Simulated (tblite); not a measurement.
## CdHgO2: one setting at a time in tblite

Simulated with tblite 0.8.0. This is a test of settings. The cell was built from a prototype and was relaxed with r2SCAN in plane waves (unnamed code). It may be hypothetical. All runs are without spin polarisation.

It is tetragonal, P-4m2 (No. 115); conventional cell a = 3.641 Å, c = 5.133 Å, 17.01 Å³ an atom. Around Cd lie 4 O at 2.19 Å; around O lie 2 Cd at 2.19 Å and 2 Hg at 2.26 Å; around Hg lie 4 O at 2.26 Å.

The base run uses GFN2-xTB on a cluster of 72 atoms.

```python
import json
from ase import Atoms
from ase.build import make_supercell
from ase.units import Bohr, GPa, Hartree
from tblite.interface import Calculator

atoms = Atoms(['Cd', 'O', 'Hg', 'O'],
              cell=[[3.64129178, 0.0, 0.0], [0.0, 3.64129178, 0.0], [0.0, 0.0, 5.13288596]],
              scaled_positions=[[0.0, 0.0, 0.0], [0.0, 0.5, 0.237972169], [0.5, 0.5, 0.5], [0.5, 0.0, 0.762027831]],
              pbc=True)
cluster = make_supercell(atoms, [[3, 0, 0], [0, 3, 0], [0, 0, 2]])
calc = Calculator('GFN2-xTB', cluster.numbers, cluster.positions / Bohr, lattice=cluster.cell[:] / Bohr, periodic=cluster.pbc)
calc.set('temperature', 0.02 / Hartree)
calc.set('max-iter', 150)
res = calc.singlepoint()
levels = res.get('orbital-energies') * Hartree
nv = round(res.get('orbital-occupations').sum() / 2)
cells = len(cluster) // len(atoms)
out = {'energy_per_cell': res.get('energy') * Hartree / cells, 'homo': levels[nv - 1], 'lumo': levels[nv],
       'stress': (-res.get('virial') * Hartree / cluster.get_volume() / GPa).tolist(), 'charges': res.get('charges')[:len(atoms)].tolist(), 'electrons': 2 * nv / cells}
json.dump(out, open('results.json', 'w'))
for key, value in out.items():
    print(key, value)
```

Command: `python run.py`. It took 5.9 s on 1 thread of Arm Neoverse V1, on a shared host, peak memory 0.1 GiB.

It converged with no gap at the points read and a pressure of -1.30 GPa (positive in compression). xTB was fitted to molecules, so gaps, charges and pressures of solids can be far off.

Each further run moved one setting: accuracy (scale of the thresholds); method (Hamiltonian); temperature (electronic temperature in eV); max-iter (limit on cycles); cluster (size of the cluster in conventional cells). Changes are from the base run, which isn't itself converged in every setting; energies of another Hamiltonian, functional, basis or charge aren't compared, and those at a high electronic temperature are mostly its entropy term.

| setting | how it ended | gap change (eV) | energy change (meV/atom) | pressure change (GPa) | time (s) |
| --- | --- | --- | --- | --- | --- |
| accuracy = 0.01 | converged | 0.00 | 0.0 | 0.00 | 6.3 |
| method = IPEA1-xTB | converged | 0.37 | – | -7.00 | 3 |
| temperature = 0.1 | converged | 0.00 | -9.3 | -0.04 | 5.3 |
| max-iter = 2 (poor on purpose) | not converged | – | – | – | 5.1 |
| cluster = 1x1x1 (poor on purpose) | converged | 0.06 | 1063.0 | 8.44 | 1 |

accuracy = 0.01 changes nothing that matters here. With max-iter = 2 the cycle ended unconverged.

The end of the log, shortened, for max-iter = 2:

```
------------------------------------------------------------
  cycle        total energy    energy error   density error
------------------------------------------------------------
      1     -159.8751900568  -1.6001566E+02   5.0559375E-01
      2     -171.6100331076  -1.1734843E+01   1.4863258E-01
------------------------------------------------------------
 total:                                   4.437 sec
tblite.exceptions.TBLiteRuntimeError: SCF not converged in 2 cycles
```

Spin-orbit coupling is left out; in compounds of Pb, Bi, Tl or Hg it can lower a gap by up to about 1 eV, split its edges or invert the bands.
